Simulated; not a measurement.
# Hg2Se: one candidate structure, part 2 of 4

Where does Hg2Se go from the start given, anti-anatase type (I4_1/amd, No. 141)?

DFT PBE, scalar-relativistic, plane waves, PAW. The steps go on from the part before.

### 3 Rough relaxation on the coarse mesh

Input file input.yaml:

```yaml
crystal:
  lattice:
    - [-2.5119699417, 2.5119699417, 6.3141035735]
    - [2.5119699417, -2.5119699417, 6.3141035735]
    - [2.5119699417, 2.5119699417, -6.3141035735]
  atoms:
    - { symbol: Hg, position: [0.2066, 0.2066, 0.0] }
    - { symbol: Hg, position: [0.9566, 0.4566, 0.5] }
    - { symbol: Hg, position: [0.5434, 0.0434, 0.5] }
    - { symbol: Hg, position: [0.7934, 0.7934, 0.0] }
    - { symbol: Se, position: [0.0, 0.0, 0.0] }
    - { symbol: Se, position: [0.75, 0.25, 0.5] }
basis:
  ecutwfc: 420
kpoints:
  mp_grid: { grid: [6, 6, 6] }
hamiltonian:
  xc: pbe
scf:
  occupations: { method: gaussian, width: 0.1 }
  lower_state_search: "off"
output:
  forces: true
  stress: true
  eigenvalues: true
relax:
  adjacent_minimum: "off"
  f_tol: 0.04
  max_steps: 70
  cell: { stress_tol: 0.4 }
```

Run with:

```bash
dft run input.yaml --threads 1 --pin off --max-ram 2560MiB --backend cpu --events-out ev --progress --plain --runs-dir out
```

Log:

```text
Warning: RAYON_NUM_THREADS=1 ignored (pool sized by the plan → 1); use --threads N
basis.fft_grid_basis auto: the FFT boxes are laid along the combinations [[1, 0, 1], [0, 1, 1], [0, 0, 1]] of the cell's own vectors, 5.024, 5.024 and 7.245 Å long. The dense box has 36×36×50 points. Along the cell's own vectors, as sized, it would have 50×50×50, 1.93 times as many. Of the 16 symmetry operations that the crystal satisfies within crystal.symmetry.tolerance (time reversal apart; of a slab, those that keep its plane) the dense box along the cell's own vectors carries 16, and the one as laid loses 12 of those. basis.fft_grid_basis: typed keeps the cell's own vectors: state it where this run's energies or levels are differenced outside the engine with another run's, or held beside a run that keeps those vectors.
Engine: dft, aarch64-unknown-linux-gnu
Pseudopotentials: kind: paw
Pseudopotential: Hg, paw, valence charge 20, recommended cutoff 420 eV (normal), Hg.paw
Pseudopotential: Se, paw, valence charge 16, recommended cutoff 420 eV (normal), Se.paw
Functional definition: PBE
  parameter kappa = 0.804
  parameter beta = 0.06672455060314922
  exchange = pbe_x(kappa = kappa, mu = beta*pi^2/3)
  correlation = pbe_c(beta = beta)
Crystal: 6 atoms, lattice volume = 159.368 Å³
Basis set: ecut = 420 eV, 3081 PW (Γ), FFT grids on a1+a3, a2+a3, a3, exchange–correlation on 72×72×100 points (8 copies of the dense FFT grid, shifted against one another)
Bands: 68, of which v1, the nominal top of the filled ones, is band 56 counted from 1 (55 counted from 0)
Symmetry: 16 space group operations
Space group: I41/amd (ITA 141), of the structure as read, at distance tolerance 5.4e-5 Å
k-points: 30 of 216
Non-local potential: Hg, projectors of the file, l = 0: 3, l = 1: 2, l = 2: 2, l = 3: 1
Non-local potential: Se, projectors of the file, l = 0: 2, l = 1: 2, l = 2: 3, l = 3: 1
PAW form: soft (Blöchl's): semilocal exchange-correlation on the pseudo side does not see the compensation charge
PAW one-centre angular grid: Hg, 590 points (default); XC on 64 Gauss nodes
PAW one-centre angular grid: Se, 590 points (default); XC on 64 Gauss nodes
Initial density: superposition of atomic densities (neutral atoms: chi_scale 0, normalization atom), corrected by the library's trained network
Initial wavefunctions: pseudopotential atomic-orbital guess
Functional: x = pbe(κ = 0.804, μ = 0.2195149727645171), c = pbe(β = 0.06672455060314922)
SCF iter   1: F=—  HF=-66188.683557 eV  |F-HF|=—  |Δ(HF+E_count)|=         —  Δρ=2.72e-3  dr2=1.82e-2  ethr=1.77e-3  ⟨swp⟩=6.1  Hψ=7214  notcnv=0  defer=40
preconditioner: auto → LDOS  [metal: Δε(μ)=0.071 eV  Ē_g=11.356 eV  σ=0.100 eV  W_gap=0.38  n_scr=36 (ndim 8)  ℏωp=22.8 eV  f_vac=0.191  D(μ)=2.15/eV (n_scr^D=10)  β→1.0]
SCF iter   2: F=—  HF=-66188.685452 eV  |F-HF|=—  |Δ(HF+E_count)|=   1.90e-3  Δρ=1.62e-3  dr2=4.85e-3  ethr=1.62e-5  ⟨swp⟩=2.0  Hψ=3297  notcnv=0  defer=55
SCF iter   3: F=—  HF=-66188.684359 eV  |F-HF|=—  |Δ(HF+E_count)|=   1.09e-3  Δρ=7.20e-4  dr2=1.03e-3  ethr=4.33e-6  ⟨swp⟩=2.0  Hψ=3467  notcnv=0  defer=55
SCF iter   4: F=—  HF=-66188.684119 eV  |F-HF|=—  |Δ(HF+E_count)|=   2.40e-4  Δρ=1.85e-4  dr2=8.95e-5  ethr=9.23e-7  ⟨swp⟩=2.0  Hψ=2739  notcnv=0  defer=55
SCF iter   5: F=—  HF=-66188.684151 eV  |F-HF|=—  |Δ(HF+E_count)|=   3.17e-5  Δρ=4.36e-5  dr2=3.66e-6  ethr=7.99e-8  ⟨swp⟩=2.0  Hψ=2756  notcnv=0  defer=55
SCF iter   6: F=—  HF=-66188.684153 eV  |F-HF|=—  |Δ(HF+E_count)|=   1.35e-6  Δρ=1.47e-5  dr2=5.98e-7  ethr=3.27e-9  ⟨swp⟩=2.0  Hψ=3111  notcnv=0  defer=55
SCF iter   7: F=-66188.684152 eV  HF=-66188.684152 eV  |F-HF|=1.23e-8  |Δ(HF+E_count)|=   1.77e-7  Δρ=2.82e-6  dr2=1.65e-8  ethr=8.93e-11  ⟨swp⟩=9.7  Hψ=9336  notcnv=0
SCF 1 converged in 7 iterations: F = -66188.684152 eV  dr2 = 1.65e-8
relax step   1: F+E_penalty+E_count = -66188.68415236 eV  Δ(F+E_penalty+E_count) = +0.000e0 eV  max|allowed force component| = 1.429e0 eV/Å  Δτ_max = 0.0000 Å  P = +18.115 GPa  Ω = 159.368 Å³  (7 SCF iters, dr2 threshold 1.00e-7 eV, accepted)
Crystal: 6 atoms, lattice volume = 183.748 Å³
Basis set: ecut = 420 eV, 3591 PW (Γ), FFT grids on a1+a3, a2+a3, a3, exchange–correlation on 72×72×100 points (8 copies of the dense FFT grid, shifted against one another)
Initial density: handed on by an earlier stage of this run
Initial wavefunctions: those handed on with the density
iter 1 solved again at ethr=7.30e-5 eV; its pass at ethr=3.10e-3 eV (dr2=8.18e-2 eV) is discarded
SCF iter   1: F=—  HF=-66190.885136 eV  |F-HF|=—  |Δ(HF+E_count)|=         —  Δρ=5.71e-3  dr2=8.26e-2  ethr=7.30e-5  ⟨swp⟩=2.3  Hψ=12487  notcnv=0
preconditioner: auto → LDOS  [metal: Δε(μ)=0.036 eV  Ē_g=10.659 eV  σ=0.100 eV  W_gap=0.20  n_scr=36 (ndim 8)  ℏωp=21.2 eV  f_vac=0.221  D(μ)=1.46/eV (n_scr^D=2)  β→1.0]
SCF iter   2: F=—  HF=-66190.872358 eV  |F-HF|=—  |Δ(HF+E_count)|=   1.28e-2  Δρ=3.94e-3  dr2=2.58e-2  ethr=7.30e-5  ⟨swp⟩=2.6  Hψ=3421  notcnv=0
SCF iter   3: F=—  HF=-66190.865474 eV  |F-HF|=—  |Δ(HF+E_count)|=   6.88e-3  Δρ=1.54e-3  dr2=4.65e-3  ethr=2.30e-5  ⟨swp⟩=2.0  Hψ=3635  notcnv=0
SCF iter   4: F=—  HF=-66190.864235 eV  |F-HF|=—  |Δ(HF+E_count)|=   1.24e-3  Δρ=3.00e-4  dr2=2.56e-4  ethr=4.15e-6  ⟨swp⟩=2.0  Hψ=3083  notcnv=0
SCF iter   5: F=—  HF=-66190.864266 eV  |F-HF|=—  |Δ(HF+E_count)|=   3.04e-5  Δρ=8.47e-5  dr2=2.63e-5  ethr=2.29e-7  ⟨swp⟩=2.0  Hψ=3700  notcnv=0
SCF iter   6: F=—  HF=-66190.864264 eV  |F-HF|=—  |Δ(HF+E_count)|=   1.65e-6  Δρ=2.35e-5  dr2=1.04e-6  ethr=2.35e-8  ⟨swp⟩=2.0  Hψ=3252  notcnv=0
SCF iter   7: F=-66190.864265 eV  HF=-66190.864265 eV  |F-HF|=3.12e-8  |Δ(HF+E_count)|=   1.36e-6  Δρ=2.70e-6  dr2=1.77e-8  ethr=5.36e-10  ⟨swp⟩=7.9  Hψ=9595  notcnv=0
SCF 2 converged in 7 iterations: F = -66190.864265 eV  dr2 = 1.77e-8
relax step   2: F+E_penalty+E_count = -66190.86426533 eV  Δ(F+E_penalty+E_count) = -2.180e0 eV  max|allowed force component| = 6.237e-1 eV/Å  Δτ_max = 0.0970 Å  P = +7.026 GPa  Ω = 183.748 Å³  energy of the carried Pulay correction = -5.560e-3 eV  (7 SCF iters, dr2 threshold 6.00e-7 eV, accepted)
Crystal: 6 atoms, lattice volume = 199.709 Å³
Basis set: ecut = 420 eV, 3877 PW (Γ), FFT grids on a1+a3, a2+a3, a3, exchange–correlation on 72×72×100 points (8 copies of the dense FFT grid, shifted against one another)
iter 1 solved again at ethr=2.38e-5 eV; its pass at ethr=3.10e-3 eV (dr2=2.66e-2 eV) is discarded
SCF iter   1: F=—  HF=-66191.605496 eV  |F-HF|=—  |Δ(HF+E_count)|=         —  Δρ=6.35e-3  dr2=2.64e-2  ethr=2.38e-5  ⟨swp⟩=2.4  Hψ=12996  notcnv=0
preconditioner: auto → Resta (q_TF=auto, 2.478 Å⁻¹)  ε∞=5.0  [insulator: Δε(μ)=0.533 eV  Ē_g=10.175 eV  σ=0.100 eV  W_gap=1.00  n_scr=44 (ndim 8)  ℏωp=20.4 eV  f_vac=0.236  D(μ)=0.00/eV (n_scr^D=0)  ε∞_Penn≈5.0]
SCF iter   2: F=—  HF=-66191.603905 eV  |F-HF|=—  |Δ(HF+E_count)|=   1.59e-3  Δρ=3.46e-3  dr2=9.24e-3  ethr=2.36e-5  ⟨swp⟩=1.0  Hψ=2040  notcnv=0
SCF iter   3: F=—  HF=-66191.604064 eV  |F-HF|=—  |Δ(HF+E_count)|=   1.59e-4  Δρ=4.13e-4  dr2=4.47e-4  ethr=8.25e-6  ⟨swp⟩=2.0  Hψ=2946  notcnv=0
SCF iter   4: F=—  HF=-66191.604174 eV  |F-HF|=—  |Δ(HF+E_count)|=   1.10e-4  Δρ=2.28e-4  dr2=1.13e-4  ethr=3.99e-7  ⟨swp⟩=2.0  Hψ=3581  notcnv=0
SCF iter   5: F=—  HF=-66191.604154 eV  |F-HF|=—  |Δ(HF+E_count)|=   1.98e-5  Δρ=6.33e-5  dr2=1.27e-5  ethr=1.01e-7  ⟨swp⟩=2.0  Hψ=3560  notcnv=0
SCF iter   6: F=—  HF=-66191.604167 eV  |F-HF|=—  |Δ(HF+E_count)|=   1.35e-5  Δρ=2.29e-5  dr2=1.40e-6  ethr=1.13e-8  ⟨swp⟩=2.0  Hψ=3348  notcnv=0
SCF iter   7: F=-66191.604169 eV  HF=-66191.604169 eV  |F-HF|=6.76e-7  |Δ(HF+E_count)|=   1.08e-6  Δρ=1.05e-5  dr2=3.51e-7  ethr=5.36e-10  ⟨swp⟩=7.8  Hψ=10370  notcnv=0
SCF 3 converged in 7 iterations: F = -66191.604169 eV  dr2 = 3.51e-7
relax step   3: F+E_penalty+E_count = -66191.60416922 eV  Δ(F+E_penalty+E_count) = -7.399e-1 eV  max|allowed force component| = 2.948e-1 eV/Å  Δτ_max = 0.1829 Å  P = +1.715 GPa  Ω = 199.709 Å³  energy of the carried Pulay correction = -8.795e-3 eV  (7 SCF iters, dr2 threshold 6.00e-7 eV, accepted)
[... 13 lines left out ...]
relax step   4: F+E_penalty+E_count = -66191.70848041 eV  Δ(F+E_penalty+E_count) = -1.043e-1 eV  max|allowed force component| = 1.297e-1 eV/Å  Δτ_max = 0.0875 Å  P = +0.239 GPa  Ω = 205.829 Å³  energy of the carried Pulay correction = -9.961e-3 eV  (7 SCF iters, dr2 threshold 6.00e-7 eV, accepted)
[... 12 lines left out ...]
relax step   5: F+E_penalty+E_count = -66191.78688707 eV  Δ(F+E_penalty+E_count) = -7.841e-2 eV  max|allowed force component| = 3.086e-2 eV/Å  Δτ_max = 0.0490 Å  P = +0.399 GPa  Ω = 209.967 Å³  energy of the carried Pulay correction = -1.073e-2 eV  (7 SCF iters, dr2 threshold 6.00e-7 eV, accepted)
[... 11 lines left out ...]
relax step   6: F+E_penalty+E_count = -66191.79277774 eV  Δ(F+E_penalty+E_count) = -5.891e-3 eV  max|allowed force component| = 3.844e-4 eV/Å  Δτ_max = 0.0203 Å  P = -0.113 GPa  Ω = 215.124 Å³  energy of the carried Pulay correction = -1.166e-2 eV  (6 SCF iters, dr2 threshold 5.54e-7 eV, accepted)
Basis set: ecut = 420 eV, 4191 PW (Γ), FFT grids on a1+a3, a2+a3, a3, exchange–correlation on 80×80×108 points (8 copies of the dense FFT grid, shifted against one another)
Initial wavefunctions: pseudopotential atomic-orbital guess (no wavefunctions were taken with the density)
iter 1 solved again at ethr=3.75e-7 eV; its pass at ethr=3.10e-3 eV (dr2=4.20e-4 eV) is discarded
SCF iter   1: F=—  HF=-66191.724788 eV  |F-HF|=—  |Δ(HF+E_count)|=         —  Δρ=1.60e-3  dr2=2.75e-4  ethr=3.75e-7  ⟨swp⟩=3.0  Hψ=12322  notcnv=0
preconditioner: auto → Resta (q_TF=auto, 2.447 Å⁻¹)  ε∞=4.9  [insulator: Δε(μ)=0.952 eV  Ē_g=9.959 eV  σ=0.100 eV  W_gap=1.00  n_scr=52 (ndim 8)  ℏωp=19.6 eV  f_vac=0.247  D(μ)=0.00/eV (n_scr^D=0)  ε∞_Penn≈4.9]
SCF iter   2: F=—  HF=-66191.789854 eV  |F-HF|=—  |Δ(HF+E_count)|=   6.51e-2  Δρ=8.01e-4  dr2=4.83e-5  ethr=2.46e-7  ⟨swp⟩=2.1  Hψ=3288  notcnv=0
SCF iter   3: F=—  HF=-66191.818665 eV  |F-HF|=—  |Δ(HF+E_count)|=   2.88e-2  Δρ=2.58e-4  dr2=1.26e-5  ethr=4.32e-8  ⟨swp⟩=2.0  Hψ=2946  notcnv=0
SCF iter   4: F=—  HF=-66191.822139 eV  |F-HF|=—  |Δ(HF+E_count)|=   3.47e-3  Δρ=2.59e-5  dr2=6.15e-7  ethr=1.13e-8  ⟨swp⟩=2.1  Hψ=3214  notcnv=0
SCF iter   5: F=—  HF=-66191.822329 eV  |F-HF|=—  |Δ(HF+E_count)|=   1.90e-4  Δρ=6.23e-6  dr2=6.77e-8  ethr=5.49e-10  ⟨swp⟩=2.0  Hψ=3246  notcnv=0
SCF iter   6: F=—  HF=-66191.822329 eV  |F-HF|=—  |Δ(HF+E_count)|=   1.46e-7  Δρ=2.23e-6  dr2=1.81e-8  ethr=6.05e-11  ⟨swp⟩=2.0  Hψ=3246  notcnv=0
SCF iter   7: F=-66191.822329 eV  HF=-66191.822329 eV  |F-HF|=5.43e-9  |Δ(HF+E_count)|=   5.86e-8  Δρ=8.81e-7  dr2=3.06e-9  ethr=3.43e-12  ⟨swp⟩=3.2  Hψ=7067  notcnv=0
SCF 7 converged in 7 iterations: F = -66191.822329 eV  dr2 = 3.06e-9
relax step   7: F+E_penalty+E_count = -66191.82232935 eV  Δ(F+E_penalty+E_count) = -2.955e-2 eV  max|allowed force component| = 2.161e-4 eV/Å  Δτ_max = 0.0000 Å  P = +0.223 GPa  Ω = 215.124 Å³  stress off target by 3.57e-1 GPa  SCF on the basis re-selected at this cell (its energy is not comparable with the rows above)  (7 SCF iters)
basis re-selected at this cell: Δ(F+E_penalty+E_count) = -2.955e-2 eV, ΔP = +0.337 GPa vs the last step (what re-selecting the basis moved, of the pressure what is left beyond the Pulay correction that the steps carried, after the strain that the cell walked since its last selection, with what the two solves' SCF thresholds leave and, on support functions, any second-order correction that the steps lacked; it is no measure of the basis error at this ecutwfc). The dense FFT grid was sized anew with the basis: this SCF ran on 40×40×54 points, the steps before it on 36×36×50, so part of this shift can come from that change (see relax.cell in the input reference). This SCF's stress stands 3.57e-1 GPa from its target on what of the cell is left free (relax.cell.stress_tol is 4.00e-1 GPa) and its largest allowed force component is 2.16e-4 eV/Å (relax.f_tol is 4.00e-2 eV/Å): within both
SCF converged after 7 iterations
Free energy (F): -66191.822329 eV
Harris-Foulkes:  -66191.822329 eV  (|F-HF|=5.43e-9)
Internal energy: -66191.822329 eV  (E = F + TS)
E sigma→0 (E₀):  -66191.822329 eV
Fermi energy:    7.094825 eV
--- Per-component energies (eV) ---
  E_band       = -2952.150710
  E_kinetic    = 2651.707028
  E_local      = -19586.057443  (includes V_loc(G=0)·N_el)
  E_nonlocal   = -898.301265
  E_hartree    = 8730.876145
  E_xc         = -1087.501766
  E_vxc        = -1241.286432  (∫ρ·V_xc dr)
  E_paw        = -43605.586228  (= ΣΔE_a)
  E_vpaw       = -1339.973791  (= ΣTr[D̂ρ^β])
  E_aug_tail   = 0.002506  (compensation charges beyond the density's cutoff)
  E_ewald      = -12396.961305
  E_smearing   = -0.000000  (= −TS)
  E_closure    = 0.000000  (closes the sum)
  Σ components = -66191.822329   (vs F -66191.822329, Δ=0.00e0)
--- Forces (eV/Å), atoms counted from 1 ---
  atom   1  Hg     0.00000000     0.00000000    -0.00021609
  atom   2  Hg     0.00000000    -0.00000000    -0.00021609
  atom   3  Hg    -0.00000000    -0.00000000     0.00021609
  atom   4  Hg    -0.00000000    -0.00000000     0.00021609
  atom   5  Se     0.00000000     0.00000000     0.00000000
  atom   6  Se     0.00000000    -0.00000000     0.00000000
  max |Σ_I F_I| component: 3.36e-18 eV/Å
--- Stress (GPa, compression-positive) ---
        0.156796       0.000000       0.000000
        0.000000       0.156796      -0.000000
        0.000000      -0.000000       0.356849
  P = ⅓ Tr σ = 0.2235 GPa (2.235 kbar)
--- Band table (eV; the first three rows and the last of 30) ---
  k-point 0: bands = ["-107.4501", "-107.4501", "-107.4501", "-107.4501", "-55.9411", "-55.9411", "-55.9410", "-55.9410", "-55.9110", "-55.9110", "-55.9110", "-55.9110", "-55.8503", "-55.8501", "-55.8500", "-55.8500", "-40.9849", "-40.9849", "-40.9840", "-40.9840", "-40.8138", "-40.8138", "-40.8138", "-40.8138", "-40.7580", "-40.7580", "-6.2881", "-6.1004", "0.3107", "0.3673", "0.5254", "0.5394", "0.5911", "0.6102", "0.6102", "0.6315", "0.6370", "0.6370", "0.7529", "0.7529", "0.7733", "0.8049", "0.8153", "0.8391", "0.8391", "0.8859", "0.8894", "1.2015", "3.4095", "3.6412", "3.6412", "3.8332", "3.8332", "3.8366", "4.5150", "4.5190", "5.4927", "6.3461", "10.7758", "11.1322", "11.1322", "11.4967", "11.4978", "11.4978", "11.8584", "13.7689", "14.8118", "14.8326"]
  k-point 1: bands = ["-107.4501", "-107.4501", "-107.4501", "-107.4501", "-55.9412", "-55.9412", "-55.9409", "-55.9409", "-55.9111", "-55.9111", "-55.9109", "-55.9109", "-55.8502", "-55.8501", "-55.8500", "-55.8500", "-40.9848", "-40.9848", "-40.9840", "-40.9840", "-40.8138", "-40.8138", "-40.8138", "-40.8138", "-40.7580", "-40.7580", "-6.1879", "-6.0198", "0.2936", "0.2991", "0.3242", "0.3635", "0.5461", "0.5883", "0.5997", "0.6054", "0.6439", "0.6641", "0.7185", "0.7258", "0.7544", "0.7575", "0.7799", "0.7909", "0.8386", "0.8393", "0.8497", "0.9074", "2.6501", "3.0486", "3.0579", "3.0634", "4.1933", "5.5398", "5.6674", "5.8792", "6.4633", "6.6036", "9.6327", "9.8937", "10.6585", "11.6875", "11.7524", "11.8808", "12.1039", "13.0519", "14.7162", "15.0461"]
  k-point 2: bands = ["-107.4501", "-107.4501", "-107.4501", "-107.4501", "-55.9415", "-55.9415", "-55.9407", "-55.9406", "-55.9114", "-55.9114", "-55.9106", "-55.9106", "-55.8502", "-55.8501", "-55.8501", "-55.8501", "-40.9847", "-40.9847", "-40.9840", "-40.9840", "-40.8138", "-40.8138", "-40.8138", "-40.8138", "-40.7580", "-40.7580", "-5.9596", "-5.8547", "-0.1528", "-0.1423", "-0.0486", "-0.0412", "0.4274", "0.4589", "0.5394", "0.5585", "0.6227", "0.6263", "0.6980", "0.7014", "0.7140", "0.7236", "0.7904", "0.8110", "0.8185", "0.8308", "0.8528", "0.8555", "2.4699", "2.7295", "2.7565", "2.8759", "4.8954", "5.9486", "7.7541", "7.9068", "8.1094", "8.1131", "8.3398", "8.3479", "10.5942", "10.8511", "11.2080", "11.7174", "13.2576", "13.3837", "13.5899", "13.7183"]
  k-point 29: bands = ["-107.4501", "-107.4501", "-107.4501", "-107.4501", "-55.9411", "-55.9411", "-55.9410", "-55.9410", "-55.9110", "-55.9110", "-55.9110", "-55.9110", "-55.8502", "-55.8502", "-55.8500", "-55.8500", "-40.9849", "-40.9849", "-40.9840", "-40.9840", "-40.8138", "-40.8138", "-40.8138", "-40.8138", "-40.7580", "-40.7580", "-6.1952", "-6.1952", "0.3388", "0.3388", "0.5290", "0.5290", "0.5380", "0.5380", "0.5960", "0.5960", "0.7343", "0.7343", "0.7896", "0.7896", "0.7995", "0.7995", "0.8425", "0.8425", "0.8878", "0.8878", "0.9117", "0.9117", "3.4485", "3.4485", "3.5635", "3.5635", "4.0203", "4.0203", "4.8695", "4.8695", "5.7579", "5.7579", "10.4527", "10.4527", "11.0125", "11.0125", "12.0114", "12.0114", "13.1751", "13.1751", "13.4529", "13.4529"]
--- Relaxed structure (6 steps of the walk, 6 accepted, 1 SCFs on fresh bases) ---
  F+E_penalty+E_count = -66191.82232935 eV   max|allowed force component| = 2.161e-4 eV/Å   (the final SCF, on the basis selected at the relaxed cell)
  cell:  # Å, volume = 215.1242 Å³
    - [-2.758076371233693, 2.758076371233694, 7.0699557064275975]
    - [2.758076371233693, -2.758076371233694, 7.0699557064275975]
    - [2.758076371233693, 2.758076371233694, -7.0699557064275975]
  atoms:
    - { symbol: Hg, position: [0.2411764291568688, 0.2411764291568688, -1.352694458268377e-33] }
    - { symbol: Hg, position: [0.9911764291568692, 0.49117642915686893, 0.5000000000000002] }
    - { symbol: Hg, position: [0.5088235708431313, 0.008823570843131191, 0.5000000000000001] }
    - { symbol: Hg, position: [0.7588235708431313, 0.7588235708431313, 2.1942279331677695e-34] }
    - { symbol: Se, position: [-3.663171830666746e-19, -3.6631718306667323e-19, 1.1025320556563066e-33] }
    - { symbol: Se, position: [0.75, 0.2500000000000001, 0.5] }
```

Wall time 2.3 min (1 thread of Arm Neoverse V2, shared host); peak memory 0.63 GiB.

Step by step:

```csv
step,E - E(step 1) (eV/cell),largest force component (eV/Å),pressure (GPa),volume (Å³)
1,0.0000,1.4291,18.11,159.37
2,-2.1801,0.6237,7.03,183.75
3,-2.9200,0.2948,1.71,199.71
4,-3.0243,0.1297,0.24,205.83
5,-3.1027,0.0309,0.40,209.97
6,-3.1086,0.0004,-0.11,215.12
7,-3.1382,0.0002,0.22,215.12
```

Step 1 is the start. Step 7 repeats the geometry before it on a plane-wave basis chosen anew for that cell, so its energy need not be comparable with the rows above.

Lengths and angles in the start's conventional setting:

|  | before | after | change |
| --- | --- | --- | --- |
| a (Å) | 5.024 | 5.516 | +9.8 % |
| b (Å) | 5.024 | 5.516 | +9.8 % |
| c (Å) | 12.628 | 14.140 | +12.0 % |
| volume (Å³/atom) | 26.56 | 35.85 | +35.0 % |
| shortest distance (Å) | 2.571 | 2.761 | +7.4 % |
| space group (0.01 Å) | I4_1/amd | I4_1/amd | same |

The end holds layers, chains or molecules that no bond joins, and this functional has no dispersion term, so the space between them comes out too large.

Forces and stress were held to the start's 16 operations: a distortion of lower symmetry was not tested.

(Part 2 of 4 ends here.)
